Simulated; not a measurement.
# interstitial Si in Si: molecular dynamics, part 2 of 3

Aim: see whether the interstitial stays in its void or moves on. The start is relaxed first. Runs: 190 steps of 2 fs under a Langevin thermostat at 1500 K; 200 steps of 2 fs under a Nosé-Hoover thermostat at 2100 K. The host cell (diamond) has 16 atoms; the extra atom is the last.

DFT PBEsol, plane waves, PAW, scalar-relativistic, no spin polarisation. The steps go on from the part before.

## 4. The log goes on: dynamics from the start

The log, continued, cut to the lines that bear on the results:

```text
md step    23: t =    46.00 fs  T =   782.9 K  F+E_penalty+E_count = -10559.19928376 eV  E_kin = 1.720451 eV  (5 SCF iters)
[...]
md step    37: t =    74.00 fs  T =  1179.5 K  F+E_penalty+E_count = -10559.45515183 eV  E_kin = 2.591883 eV  (5 SCF iters)
[...]
md step    51: t =   102.00 fs  T =  1150.9 K  F+E_penalty+E_count = -10559.06918365 eV  E_kin = 2.528982 eV  (5 SCF iters)
[...]
  atom   4  Si    -1.80384711    -0.31632252     0.93876715
  atom   5  Si    -0.92735917     1.25167508     0.72859123
  atom   6  Si    -1.73206040    -0.05192360     0.55916964
  atom   7  Si     0.35593882     0.44205104     0.70186309
  atom   8  Si     2.47188072    -1.61128952    -0.72746956
[...]
--- Band table (eV; the first three rows and the last of 8) ---
[...]
--- MD trajectory: 190 steps, t = 0.0 → 380.0 fs ---
  final state: T = 1147.9 K   F+E_penalty+E_count = -10556.87155520 eV   E_kin = 2.522501 eV
```

It took 17 min on 1 thread of Arm Neoverse V1, shared host; peak memory 0.56 GiB.

## 5. The trajectory

One step in 10; energies are changes from step 0; msd is the mean square displacement from the start, the centre of mass held:

| time (fs) | T (K) | potential energy change (meV/atom) | msd Si (Å²) |
| --- | --- | --- | --- |
| 0.0 | 1412 | 0.0 | 0.000 |
| 20.0 | 916 | 114.5 | 0.030 |
| 40.0 | 736 | 142.8 | 0.075 |
| 60.0 | 1206 | 120.9 | 0.105 |
| 80.0 | 961 | 152.0 | 0.147 |
| 100.0 | 1084 | 152.0 | 0.179 |
| 120.0 | 1161 | 170.6 | 0.218 |
| 140.0 | 1649 | 133.5 | 0.255 |
| 160.0 | 1441 | 162.9 | 0.324 |
| 180.0 | 1344 | 193.9 | 0.375 |
| 200.0 | 1354 | 222.0 | 0.438 |
| 220.0 | 1233 | 203.5 | 0.550 |
| 240.0 | 1114 | 248.8 | 0.661 |
| 260.0 | 1221 | 247.2 | 0.747 |
| 280.0 | 1555 | 211.5 | 0.793 |
| 300.0 | 1051 | 255.0 | 0.841 |
| 320.0 | 1002 | 270.0 | 0.869 |
| 340.0 | 1184 | 252.3 | 0.873 |
| 360.0 | 1321 | 250.5 | 0.880 |
| 380.0 | 1148 | 280.0 | 0.947 |

time (fs), T (K) and a bar:
```
      0.0       1412 #########################
     16.0        710 
     34.0        998 ##########
     50.0        894 #######
     66.0       1295 #####################
     82.0        861 #####
    100.0       1084 #############
    116.0       1319 ######################
    132.0       1299 #####################
    148.0       1422 #########################
    166.0       1477 ###########################
    182.0       1464 ###########################
    198.0       1316 ######################
    214.0       1424 #########################
    232.0       1365 #######################
    248.0       1054 ############
    264.0       1278 ####################
    280.0       1555 ##############################
    298.0       1053 ############
    314.0       1094 ##############
    330.0       1083 #############
    346.0       1306 #####################
    364.0       1300 #####################
    380.0       1148 ################
```

Pair distribution over the second half of the run:

| r (Å) | g Si–Si |
| --- | --- |
| 0.68 | 0.00 |
| 0.84 | 0.00 |
| 1.00 | 0.00 |
| 1.16 | 0.00 |
| 1.32 | 0.00 |
| 1.48 | 0.00 |
| 1.64 | 0.00 |
| 1.80 | 0.00 |
| 1.96 | 0.00 |
| 2.12 | 0.35 |
| 2.28 | 2.07 |
| 2.44 | 2.58 |
| 2.60 | 1.58 |
| 2.76 | 0.79 |
| 2.92 | 0.59 |
| 3.08 | 0.55 |

First peaks of g(r) (not always the tallest), and, where a minimum follows, the mean number of second-named atoms round a first-named one up to the next minimum:

| pair | peak (Å) | height | minimum (Å) | neighbours |
| --- | --- | --- | --- | --- |
| Si–Si | 2.36 | 2.7 | - | - |

Maxima of the velocity power spectrum (cm⁻¹, relative height; resolution about 180 cm⁻¹): 370 (100).

## 6. Positions and forces

Extended XYZ, with forces in eV/Å:

```xyz
17
Lattice="0.000 5.430 5.430 5.430 0.000 5.430 5.430 5.430 0.000" Properties=species:S:1:pos:R:3:forces:R:3 pbc="T T T" time_fs=64.0 T=1365 dE=2.0047
Si    0.097    0.078    0.216   -0.602   -0.387   -2.144
Si    1.378    1.449    1.386    1.471   -0.727    0.736
Si    2.838    2.629    0.056    1.227   -0.464    0.061
Si    4.077    4.164    1.236   -0.452   -0.403    0.871
Si    2.558    0.036    2.956    0.954    0.196   -0.906
Si    4.155    1.308    4.092    1.028    0.041   -0.502
Si    5.668    2.685    2.632   -0.235   -1.002   -0.202
Si    6.965    3.904    4.231   -1.854    0.482   -0.381
Si    0.249    2.697    2.826   -0.870    1.871    0.177
Si    1.458    4.197    4.183   -0.638    1.554   -0.915
Si    2.625    5.943    2.788   -1.132   -0.629   -0.613
Si    4.324    6.851    4.084   -0.322   -0.639    1.438
Si    2.885    2.857    5.219    0.626   -0.704    1.322
Si    3.928    3.909    7.099   -0.495   -0.314    0.526
Si    5.254    5.029    5.650    1.243    0.993   -0.905
Si    6.770    6.713    6.245    0.234    0.521    1.181
Si    4.268    4.414    3.567   -0.185   -0.389    0.256
17
Lattice="0.000 5.430 5.430 5.430 0.000 5.430 5.430 5.430 0.000" Properties=species:S:1:pos:R:3:forces:R:3 pbc="T T T" time_fs=126.0 T=1083 dE=2.8558
Si    0.143   -0.052   -0.067    0.609    0.297   -0.244
Si    1.367    1.280    1.427    0.145    0.304    0.559
Si    2.670    2.639    0.033   -0.120    0.763    0.322
Si    4.134    4.136    1.164   -0.065   -1.358    1.163
Si    2.872    0.086    2.840   -3.418   -1.124   -0.529
Si    4.134    1.314    4.062    3.266    0.288   -0.320
Si    5.789    2.304    2.408   -1.679    1.377    0.417
Si    6.768    3.913    3.976   -0.281    0.726    0.271
Si    0.296    2.675    3.119    0.402    0.488   -1.324
Si    1.831    4.278    4.028   -2.434   -0.358    0.709
Si    2.246    6.505    2.990    0.540   -0.767    0.215
Si    4.274    6.844    4.339   -0.120   -0.751    0.408
Si    3.300    2.800    5.420   -0.718    2.308    0.604
Si    4.151    4.031    7.258    1.398   -1.314   -0.479
Si    5.421    5.334    5.820    1.033   -0.038   -1.295
Si    7.186    6.800    6.163   -0.623   -1.228    0.613
Si    4.013    4.460    3.601    2.066    0.387   -1.089
17
Lattice="0.000 5.430 5.430 5.430 0.000 5.430 5.430 5.430 0.000" Properties=species:S:1:pos:R:3:forces:R:3 pbc="T T T" time_fs=190.0 T=1478 dE=3.4630
Si    0.127   -0.425    0.364    1.220    2.111   -0.576
Si    1.653    1.175    1.513   -1.386    0.626    0.109
Si    2.311    2.990   -0.019    0.087   -2.503    0.537
Si    4.124    3.490    1.108    0.742   -0.261    2.065
Si    2.971   -0.145    2.949   -1.024    1.096    1.221
Si    4.691    1.206    4.170   -0.858   -0.370    0.451
Si    5.823    2.138    2.311   -1.580    0.966    0.962
Si    6.411    3.961    3.929    0.569    0.406   -2.260
Si    0.255    2.740    2.968    1.324   -1.022    0.061
Si    1.738    4.001    4.391   -1.273   -1.564    0.255
Si    2.151    5.887    3.368    0.318    2.502   -1.008
Si    4.336    7.156    4.580   -0.483   -0.330   -0.068
Si    3.723    3.215    5.288    0.007   -1.262   -0.188
Si    4.561    4.310    7.204    0.454   -0.555   -1.210
Si    5.711    5.419    5.515    0.482    1.783    1.484
Si    7.521    6.800    6.616    1.096   -0.982   -1.216
Si    4.219    4.868    3.337    0.307   -0.642   -0.619
17
Lattice="0.000 5.430 5.430 5.430 0.000 5.430 5.430 5.430 0.000" Properties=species:S:1:pos:R:3:forces:R:3 pbc="T T T" time_fs=254.0 T=1064 dE=4.3054
Si    0.388   -0.527    0.691   -1.244   -0.080    0.451
Si    1.501    1.232    1.875    0.077   -0.523   -2.014
Si    2.177    2.478   -0.017    0.702    0.823   -0.087
Si    3.974    3.250    1.579    0.462    0.703   -0.068
Si    3.024    0.014    2.880    2.651   -0.611    1.152
Si    4.595    1.003    4.686   -0.433   -0.500   -1.229
Si    5.973    2.201    2.570   -1.210   -0.455   -1.233
Si    6.566    4.218    3.485    0.332    0.100    1.323
Si    0.233    2.515    3.113   -0.188    2.741   -0.264
Si    1.675    3.784    4.571    0.035    0.800   -0.978
Si    1.966    6.297    3.709    0.890   -1.790   -0.032
Si    4.606    6.976    4.787   -3.321    0.630   -0.240
Si    3.716    3.087    5.277    0.790    0.235    0.372
Si    4.855    4.283    7.024   -0.451    0.278    0.064
Si    6.193    6.037    5.846    1.051   -1.872    1.774
Si    8.261    6.686    6.568    0.534   -0.165    1.071
Si    4.315    5.083    3.241   -0.678   -0.316   -0.061
17
Lattice="0.000 5.430 5.430 5.430 0.000 5.430 5.430 5.430 0.000" Properties=species:S:1:pos:R:3:forces:R:3 pbc="T T T" time_fs=316.0 T=1115 dE=4.4269
Si   -0.031   -0.401    0.888    2.227   -1.240   -0.438
Si    1.419    1.200    1.907   -1.662    1.321   -0.935
Si    2.422    2.593    0.116   -0.740   -1.246   -0.592
Si    3.762    3.533    1.667    0.451   -0.529    0.302
Si    3.315    0.389    2.549    2.189   -1.740    1.168
Si    4.760    0.863    4.481   -0.555    0.052   -0.632
Si    5.450    1.906    2.537    0.871    0.967   -0.664
Si    6.896    4.061    3.956   -0.763    0.301   -0.576
Si    0.308    2.829    3.254   -0.590   -0.762   -0.322
Si    1.754    3.852    4.760    0.130    0.681    0.375
Si    2.054    6.102    3.764   -0.746    0.497    0.065
Si    4.423    6.826    4.847    0.939    0.499    0.387
Si    3.946    2.930    5.163   -0.143    0.612    0.166
Si    4.901    4.267    6.866   -0.656   -0.332    1.039
Si    6.545    5.824    6.433    0.198    0.730   -0.886
Si    9.025    6.290    6.882   -2.301    1.011    0.370
Si    4.057    4.949    3.445    1.152   -0.821    1.172
17
Lattice="0.000 5.430 5.430 5.430 0.000 5.430 5.430 5.430 0.000" Properties=species:S:1:pos:R:3:forces:R:3 pbc="T T T" time_fs=380.0 T=1148 dE=4.7604
Si    0.300   -0.676    0.965    1.986    1.411   -0.765
Si    1.394    1.356    1.947   -0.041   -0.697    0.311
Si    2.379    2.165   -0.035    0.267    1.425    0.420
Si    3.812    3.850    1.479   -1.804   -0.316    0.939
Si    3.263   -0.162    2.794   -0.927    1.252    0.729
Si    5.203    0.750    4.293   -1.732   -0.052    0.559
Si    5.429    2.049    1.972    0.356    0.442    0.702
Si    6.800    4.297    4.211    2.472   -1.611   -0.728
Si    0.309    3.128    3.559    0.422   -1.435   -0.605
Si    1.964    3.591    5.069    0.263    0.608    0.441
Si    1.891    6.423    3.490    0.430   -0.678   -0.258
Si    4.871    6.986    5.179   -1.409    0.154   -1.391
Si    4.265    2.897    5.385    0.080   -0.669    0.272
Si    5.074    4.370    7.130    0.333   -0.291   -0.598
Si    6.710    5.731    5.959    1.036    0.595    1.625
Si    8.813    6.594    7.187   -0.143   -0.965   -0.688
Si    4.628    4.766    3.916   -1.588    0.827   -0.966
```

Reading of run 1. Against a set 1500 K the second half averages 1247 K with a spread of 153 K (in equilibrium 17 atoms would scatter by about 297 K, over a far longer run); 241 meV/atom has gone into potential energy, and a thermostat that acts over some 200 fs has not made it up in 380 fs. The atom that moves most swings out by 1.92 Å (the median distance to the nearest neighbour, bonds to H left out, is 2.33 Å), and none ends a neighbour distance from its start. The interstitial Si17 strays up to 1.54 Å from where this run began and ends 0.93 Å from it (the host's drift taken out).

## 7. Run 2

200 steps of 2 fs under a Nosé-Hoover thermostat at 2100 K, starting from the last frame of an earlier run, with new velocities.

File input.yaml:

```yaml
crystal:
  lattice:
    - [0.0, 5.43, 5.43]
    - [5.43, 0.0, 5.43]
    - [5.43, 5.43, 0.0]
  atoms:
    - { symbol: Si, position: [-0.00104669, 0.1787057, -0.12340827] }
    - { symbol: Si, position: [0.1758017, 0.18283772, 0.07396332] }
    - { symbol: Si, position: [-0.02292234, 0.01651179, 0.42165577] }
    - { symbol: Si, position: [0.13973654, 0.1327394, 0.56928694] }
    - { symbol: Si, position: [-0.05807617, 0.57272603, 0.02822914] }
    - { symbol: Si, position: [-0.01473723, 0.80534257, 0.15279271] }
    - { symbol: Si, position: [-0.12961439, 0.4927863, 0.50703739] }
    - { symbol: Si, position: [0.157321, 0.61811177, 0.63409292] }
    - { symbol: Si, position: [0.58727369, 0.06816148, -0.01123922] }
    - { symbol: Si, position: [0.61658254, 0.31691843, 0.04471591] }
    - { symbol: Si, position: [0.73867352, -0.09591437, 0.44412839] }
    - { symbol: Si, position: [0.67167844, 0.28206531, 0.61493319] }
    - { symbol: Si, position: [0.3699263, 0.62181841, 0.16368583] }
    - { symbol: Si, position: [0.59175836, 0.72124301, 0.21310807] }
    - { symbol: Si, position: [0.45850313, 0.63890641, 0.59687747] }
    - { symbol: Si, position: [0.45739623, 0.86612463, 0.75696238] }
    - { symbol: Si, position: [0.37323091, 0.34792833, 0.50446742] }
basis:
  ecutwfc: 420.0
kpoints:
  mp_grid: { grid: [2, 2, 2] }
hamiltonian:
  xc: pbesol
  pseudopotentials: { kind: paw, paw: { folder: soft_1 } }
scf:
  occupations: { method: fermi_dirac, width: 0.02 }
  lower_state_search: "off"
  max_iter: 82
md:
  timestep: 2
  n_steps: 200
  ensemble: nvt_nose_hoover
  temperature: 2100.0
  initial_velocities: maxwell_boltzmann
  seed: 659050
  nose_hoover: { tau: 10.0, chain_length: 1 }
```

Run with:

```
dft run input.yaml --threads 1 --pin off --max-ram 3072MiB --backend cpu --events-out ev --progress --plain --runs-dir out
```

The program printed, cut to the lines that bear on the results:

```text
Warning: md: disabling space-group detection — thermal motion breaks the input geometry's symmetry, so no spatial operation reduces the k-mesh or symmetrises the density; time reversal is kept, so that k and −k are solved as one point where they differ and the mesh holds both, and exact [...]
Warning: <dir> the record states the generating functional pbe (its physics header spells it `PBE`), which answers neither for hamiltonian.xc's functional nor for the pbesol family's — results may be inconsistent (PPs are generated against a specific XC)
Warning: RAYON_NUM_THREADS=1 ignored (pool sized by the plan → 1); use --threads N
[...]
Pseudopotentials: kind: paw
[...]
md step     7: t =    14.00 fs  T =  1914.1 K  F+E_penalty+E_count = -10556.02494693 eV  E_kin = 3.958726 eV  conserved = -10552.52422774 eV  (5 SCF iters)
[...]
md step    14: t =    28.00 fs  T =  2713.4 K  F+E_penalty+E_count = -10556.60214294 eV  E_kin = 5.611824 eV  conserved = -10552.52653552 eV  (5 SCF iters)
[...]
md step    21: t =    42.00 fs  T =  1705.7 K  F+E_penalty+E_count = -10556.78909456 eV  E_kin = 3.527699 eV  conserved = -10552.52981594 eV  (5 SCF iters)
[...]
md step    26: t =    52.00 fs  T =  1315.6 K  F+E_penalty+E_count = -10556.26680846 eV  E_kin = 2.720891 eV  conserved = -10552.52578866 eV  (5 SCF iters)
md step    27: t =    54.00 fs  T =  1387.3 K  F+E_penalty+E_count = -10556.22270742 eV  E_kin = 2.869133 eV  conserved = -10552.52456872 eV  (5 SCF iters)
```

## 8. The log goes on: dynamics from the last frame of the run before

The log, continued, cut to the lines that bear on the results:

```text
md step    28: t =    56.00 fs  T =  1534.6 K  F+E_penalty+E_count = -10556.23945959 eV  E_kin = 3.173821 eV  conserved = -10552.52444684 eV  (5 SCF iters)
[...]
md step    42: t =    84.00 fs  T =  1355.8 K  F+E_penalty+E_count = -10555.08300781 eV  E_kin = 2.804016 eV  conserved = -10552.52238842 eV  (5 SCF iters)
[...]
  atom   5  Si     0.02214071     0.13499947     0.34557942
  atom   6  Si     0.47511130    -0.17179529    -0.18778147
  atom   7  Si     1.31975935     0.41875246     2.45046277
  atom   8  Si     0.31289992    -0.13785334    -0.56759903
[...]
--- Band table (eV; the first three rows and the last of 8) ---
[...]
--- MD trajectory: 200 steps, t = 0.0 → 400.0 fs ---
  final state: T = 2099.8 K   F+E_penalty+E_count = -10554.46247781 eV   E_kin = 4.342688 eV
  conserved energy: peak-to-peak 8.953e-3 eV (5.266e-4 eV/atom) over 400.0 fs
```

It took 18 min on 1 thread of Arm Neoverse V1, shared host; peak memory 0.57 GiB.

(Continued in part 3 of 3.)
